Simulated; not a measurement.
# C9O: the cost of one run

Computed with an electronic-structure code (DFT PBE+D3(BJ), scalar-relativistic, plane waves, PAW, unless a step's input says otherwise).

2 further runs of the same task are left out: 2 set aside as unsound or not needed.

## 1. The system as given

The structure is hexagonal, space group P6/mmm (No. 191). Conventional cell: a = 2.466 Å, b = 2.466 Å, c = 28.000 Å, α = 90.00°, β = 90.00°, γ = 120.00°. C (site symmetry -6m2) has 3 C at 1.42 Å as nearest neighbours.

Coordinates:

```cif
data_structure
_symmetry_space_group_name_H-M 'P 1'
_symmetry_Int_Tables_number 1
_cell_length_a 2.4657
_cell_length_b 2.4657
_cell_length_c 28.0000
_cell_angle_alpha 90.000
_cell_angle_beta 90.000
_cell_angle_gamma 120.000
_cell_volume 147.42
loop_
_atom_site_label
_atom_site_type_symbol
_atom_site_fract_x
_atom_site_fract_y
_atom_site_fract_z
_atom_site_occupancy
C1 C 0.33333 0.66667 0.50000 1
C2 C 0.66667 0.33333 0.50000 1
```

This sheet was relaxed beforehand with the same method; its gap on the mesh is none (metal).

## 2. Setting up the map

Atoms count from 1 in the order of the input.

CO (O end down) is moved over the surface cell at a fixed height above a rigid substrate; the origin of the map has the adsorbate above C1; the height is held at 3.00 Å.

The axes are (1) position of O9 along the first surface vector, from above C1: 6 values from 0.000 to 0.833, periodic; (2) position of O9 along the second surface vector, from above C1: 6 values from 0.000 to 0.833, periodic.

Nothing else is relaxed. Points are written as (first, second).

The two vectors of the plane (Å): (2.466, 0.000, 0.000); (-1.233, 2.135, 0.000).

## 3. Point (0/6, 0/6) of the map's two axes

The cell repeats along c, and a dipole correction in the vacuum removes the field between the copies.

File input.yaml:

```yaml
crystal:
  lattice:
    - [4.9314011571, 0.0, 0.0]
    - [-2.4657005786, 4.2707186783, 0.0]
    - [0.0, 0.0, 18.75]
  atoms:
    - { symbol: C, position: [0.1666666667, 0.3333333333, 0.2133333333] }
    - { symbol: C, position: [0.1666666667, 0.8333333333, 0.2133333333] }
    - { symbol: C, position: [0.6666666667, 0.3333333333, 0.2133333333] }
    - { symbol: C, position: [0.6666666667, 0.8333333333, 0.2133333333] }
    - { symbol: C, position: [0.3333333333, 0.1666666667, 0.2133333333] }
    - { symbol: C, position: [0.3333333333, 0.6666666667, 0.2133333333] }
    - { symbol: C, position: [0.8333333333, 0.1666666667, 0.2133333333] }
    - { symbol: C, position: [0.8333333333, 0.6666666667, 0.2133333333] }
    - { symbol: O, position: [0.1666666667, 0.3333333333, 0.3733333333] }
    - { symbol: C, position: [0.1666666667, 0.3333333333, 0.4346666667] }
basis:
  ecutwfc: 420
kpoints:
  mp_grid: { grid: [6, 6, 1] }
hamiltonian:
  xc: pbe
  pseudopotentials: { kind: paw, paw: { folder: soft_1 } }
  dispersion: d3bj
scf:
  occupations: { method: gaussian, width: 0.1 }
output:
  forces: true
  eigenvalues: true
efield:
  axis: 3
  dipole_correction: true
  ramp_width: 0.04
```

The run is started by

```bash
dft run input.yaml --threads 1 --pin off --max-ram 3072MiB --backend cpu --events-out ev --progress --plain --runs-dir out
```

What time and memory should one allow on 1 thread of Intel Xeon Platinum 8488C (Sapphire Rapids), shared host?

About 5.4 s, with a peak of 0.48 GiB.
